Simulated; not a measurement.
# Si3Ni: magnetic order and moments

The task, for Si3Ni: find which magnetic order is lowest.

Program: an electronic-structure code. Level of theory: DFT PBE, scalar-relativistic, plane waves, PAW. These are calculated values, not measurements.

1 further run of the same task is left out (set aside as unsound or not needed).

## 1. Starting point

Symmetry: Pm-3m, No. 221, cubic system. Conventional cell: a = 3.744 Å, b = 3.744 Å, c = 3.744 Å, α = 90.00°, β = 90.00°, γ = 90.00°. Si (site symmetry 4/mmm) has 8 Si at 2.65 Å and 4 Ni at 2.65 Å in its first shell of neighbours. Ni (site symmetry m-3m) is surrounded by 12 Si at 2.65 Å.

Coordinates:

```cif
data_structure
_symmetry_space_group_name_H-M 'Pm-3m'
_symmetry_Int_Tables_number 221
_cell_length_a 3.7437
_cell_length_b 3.7437
_cell_length_c 3.7437
_cell_angle_alpha 90.000
_cell_angle_beta 90.000
_cell_angle_gamma 90.000
_cell_volume 52.47
loop_
_atom_site_label
_atom_site_type_symbol
_atom_site_symmetry_multiplicity
_atom_site_Wyckoff_symbol
_atom_site_fract_x
_atom_site_fract_y
_atom_site_fract_z
_atom_site_occupancy
Si1 Si 3 c 0.00000 0.50000 0.50000 1
Ni1 Ni 1 a 0.00000 0.00000 0.00000 1
```

It is the result of an earlier relaxation at this level (volume 13.12 Å³/atom; gap on the mesh: none (metal)).

This is a hypothetical structure, made by putting the elements on a prototype's sites.

## 2. Magnetic start: large parallel starting moments

Input file input.yaml:

```yaml
crystal:
  lattice:
    - [3.7436592569, 0.0, 0.0]
    - [0.0, 3.7436592569, 0.0]
    - [0.0, 0.0, 3.7436592569]
  atoms:
    - { symbol: Si, position: [0.0, 0.5, 0.5] }
    - { symbol: Si, position: [0.5, 0.0, 0.5] }
    - { symbol: Si, position: [0.5, 0.5, 0.0] }
    - { symbol: Ni, position: [0.0, 0.0, 0.0], spin: 2.5 }
basis:
  ecutwfc: 420
kpoints:
  mp_grid: { grid: [12, 12, 12] }
hamiltonian:
  xc: pbe
scf:
  occupations: { method: gaussian, width: 0.1 }
  lower_state_search: "off"
output:
  forces: true
  stress: true
  eigenvalues: true
  populations: true
magnetization:
  spin_polarized: true
```

Run with:

```
> dft run input.yaml --threads 1 --pin off --max-ram 2560MiB --backend cpu --events-out ev --progress --plain --runs-dir out
```

Log, shortened:

```text
Warning: RAYON_NUM_THREADS=1 ignored (pool sized by the plan → 1); use --threads N
[...]
Pseudopotentials: kind: paw
Pseudopotential: Si, paw, valence charge 4, recommended cutoff 420 eV (normal), Si.paw
Pseudopotential: Ni, paw, valence charge 18, recommended cutoff 420 eV (normal), Ni.paw
Functional definition: PBE
[...]
Crystal: 4 atoms, lattice volume = 52.467 Å³
Basis set: ecut = 420 eV, 1021 PW (Γ), exchange–correlation on 54×54×54 points (8 copies of the dense FFT grid, shifted against one another)
Bands: 21, of which v1, the nominal top of the filled ones, is band 15 counted from 1 (14 counted from 0)
Symmetry: 48 space group operations
Space group: Pm-3m (ITA 221), of the structure as read, at distance tolerance 3.7e-5 Å
Magnetic group: BNS 221.92 (UNI 1594), of the structure as read, at distance tolerance 3.7e-5 Å
k-points: 84 of 1728
[...]
Starting moments: Σ|m| = 2.5 μB on 1 of 4 sites
[...]
SCF iter   1: F=—  HF=-7746.090345 eV  |F-HF|=—  |Δ(HF+E_count)|=         —  Δρ=1.86e-1 (↑6.58e-2 ↓1.86e-1)  dr2=7.48e0  dr2_m=7.49e0  M=0.394 μB ∫|m|=0.487 μB  β_m=0.30  ethr=3.10e-3  ⟨swp⟩=5.9  Hψ=16662  notcnv=0
[...]
spin=Collinear: Kerker preconditioning applied to the charge; magnetization (m = ρ↑ − ρ↓) channel mixes plain (no charge-response kernel on spin).
[...]
spin-set hold released at iteration 10 (site moments contracting): the magnetisation degrees of freedom join the quasi-Newton model from the next iteration; the mixer history was flushed
[...]
WARN: the starting moments were not kept: the SCF closed with an absolute magnetisation of 2.1e-6 μB, where they sum to 2.5 μB in size (1 site). That is at most 0.1 of that sum. Measured as dr2_m measures the in/out step, that magnetisation stands 8.7e-13 eV from none, at or under the [...]
SCF converged after 19 iterations
Magnetization: 0.0000 μB (15.0000 up, 15.0000 down)
Absolute magnetization: 0.0000 μB (∫|ρ↑−ρ↓|, with the PAW one-centre terms)
Spin contamination: 0.0000 ħ² per cell (⟨S²⟩ above its minimum at these occupations)
Per-site moments (μB) at R_I (Å): [(1.702783361884907e-7, 1.0919563243898849), (1.7027833582792037e-7, 1.0919563243898849), (1.70278336180484e-7, 1.0919563243898849), (2.5046704514711244e-7, 1.0919563243898849)]
Free energy (F): -7746.183772 eV
[...]
E sigma→0 (E₀):  -7746.178955 eV
Entropy (-TS):   -0.009635 eV (-2.409 meV/atom)
Fermi energy:    12.892665 eV
[...]
--- Forces (eV/Å), atoms counted from 1 ---
  atom   1  Si     0.00000000    -0.00000000     0.00000000
  atom   2  Si     0.00000000    -0.00000000    -0.00000000
  atom   3  Si     0.00000000    -0.00000000    -0.00000000
  atom   4  Ni    -0.00000000     0.00000000     0.00000000
[...]
--- Stress (GPa, compression-positive) ---
        0.014403       0.000000       0.000000
       -0.000000       0.014403       0.000000
       -0.000000       0.000000       0.014403
  P = ⅓ Tr σ = 0.0144 GPa (0.144 kbar)
--- Band table (eV; the first three rows and the last of 168) ---
[... band rows left out ...]
[...]
--- Löwdin populations: 4 sites ---
  site symbol       q [e]    m [muB]
     0     Si      3.9901     0.0000
     1     Si      3.9901     0.0000
     2     Si      3.9901     0.0000
     3     Ni     17.5373     0.0000
  spilling = 0.016417 (of n_electrons = 30.000000)
```

Wall time 11 s (1 thread of Oxide Virtual Turin-like (Zen 5), shared host); peak memory 0.47 GiB.

This run gives -1936.5447 eV/atom at zero smearing, pressure 0.01 GPa and no gap on the mesh. The moments have vanished. The log warns that the starting moments were lost.

## 3. Magnetic start: antiferromagnetic, doubled cell, propagation vector (0, 0, 1/2)

Input file input.yaml:

```yaml
crystal:
  lattice:
    - [3.7436592569, 0.0, 0.0]
    - [0.0, 3.7436592569, 0.0]
    - [0.0, 0.0, 7.4873185139]
  atoms:
    - { symbol: Si, position: [0.0, 0.5, 0.25] }
    - { symbol: Si, position: [0.5, 1.0, 0.25] }
    - { symbol: Si, position: [0.5, 0.5, 1.0] }
    - { symbol: Ni, position: [0.0, 1.0, 0.0], spin: 1.0 }
    - { symbol: Si, position: [0.0, 0.5, 0.75] }
    - { symbol: Si, position: [0.5, 1.0, 0.75] }
    - { symbol: Si, position: [0.5, 0.5, 0.5] }
    - { symbol: Ni, position: [0.0, 1.0, 0.5], spin: -1.0 }
basis:
  ecutwfc: 420
kpoints:
  mp_grid: { grid: [12, 12, 6] }
hamiltonian:
  xc: pbe
scf:
  occupations: { method: gaussian, width: 0.1 }
  lower_state_search: "off"
output:
  forces: true
  stress: true
  eigenvalues: true
  populations: true
magnetization:
  spin_polarized: true
```

Run with:

```
> dft run input.yaml --threads 1 --pin off --max-ram 2560MiB --backend cpu --events-out ev --progress --plain --runs-dir out
```

Log, shortened:

```text
Warning: RAYON_NUM_THREADS=1 ignored (pool sized by the plan → 1); use --threads N
[...]
[... 4 set-up lines as earlier in the session ...]
[...]
Crystal: 8 atoms, lattice volume = 104.935 Å³
Basis set: ecut = 420 eV, 2041 PW (Γ), exchange–correlation on 54×54×108 points (8 copies of the dense FFT grid, shifted against one another)
Bands: 39, of which v1, the nominal top of the filled ones, is band 30 counted from 1 (29 counted from 0)
Symmetry: 16 space group operations
Space group: P4/mmm (ITA 123), of the structure as read, at distance tolerance 4.7e-5 Å
Magnetic group: BNS 123.348 (UNI 1008), of the structure as read, at distance tolerance 4.7e-5 Å
k-points: 112 of 864
[...]
Starting moments: Σ|m| = 2 μB on 2 of 8 sites
Starting magnetic order: antiferromagnet; a translation exchanges its spin sublattices: spin-degenerate at every k-point
[...]
WARN: the starting moments were not kept: the SCF closed with an absolute magnetisation of 1.2e-5 μB, where they sum to 2 μB in size (2 sites). That is at most 0.1 of that sum. Measured as dr2_m measures the in/out step, that magnetisation stands 3.2e-11 eV from none, at or under the [...]
Fermi energy:    12.892667 eV
[...]
--- Forces (eV/Å), atoms counted from 1 ---
  atom   1  Si    -0.00000000    -0.00000000    -0.00000000
  atom   2  Si    -0.00000000     0.00000000    -0.00000000
  atom   3  Si     0.00000000     0.00000000     0.00000000
  atom   4  Ni     0.00000000    -0.00000000     0.00000000
  atom   5  Si    -0.00000000    -0.00000000     0.00000000
  atom   6  Si    -0.00000000     0.00000000     0.00000000
  atom   7  Si    -0.00000000     0.00000000     0.00000000
  atom   8  Ni     0.00000000    -0.00000000     0.00000000
[...]
--- Stress (GPa, compression-positive) ---
        0.014341       0.000000       0.000000
        0.000000       0.014341       0.000000
        0.000000       0.000000       0.014343
  P = ⅓ Tr σ = 0.0143 GPa (0.143 kbar)
--- Band table (eV; the first three rows and the last of 224) ---
[...]
--- Löwdin populations: 8 sites ---
  site symbol       q [e]    m [muB]
     0     Si      3.9901     0.0000
     1     Si      3.9901     0.0000
     2     Si      3.9901    -0.0000
     3     Ni     17.5373     0.0000
     4     Si      3.9901     0.0000
     5     Si      3.9901     0.0000
     6     Si      3.9901     0.0000
     7     Ni     17.5373    -0.0000
  spilling = 0.016417 (of n_electrons = 60.000000)
```

Run time: 40 s. Hardware: 1 thread of Oxide Virtual Turin-like (Zen 5), shared host; peak memory 0.79 GiB.

Read-out: -1936.5447 eV/atom at zero smearing, pressure 0.01 GPa and no gap on the mesh. The moments have vanished. The log warns that the starting moments were lost.

## 4. The magnetic starts in order of energy

All runs keep the base geometry. A propagation vector, in units of the reciprocal vectors, doubles the cell. Energies are extrapolated to zero smearing. The moments by site are integrated in spheres around the atoms, sized by the neighbour distance.

```
                                                          start                    ends  energy above the lowest (meV/atom)  site moments (μB)  gap on the mesh (eV)  pressure (GPa)  CPU time
                                                        no spin  non-magnetic (imposed)                                0.00               none                 metal             0.0      14 s
                                large parallel starting moments            non-magnetic                                0.00     none over 0.05                 metal             0.0      11 s
antiferromagnetic, doubled cell, propagation vector (0, 0, 1/2)            non-magnetic                                0.00     none over 0.05                 metal             0.0      40 s
```

## 5. Outcome

| quantity | value |
| --- | --- |
| magnetic state | non-magnetic from all starts in the table |

**Reading.** No start in the table keeps a moment.
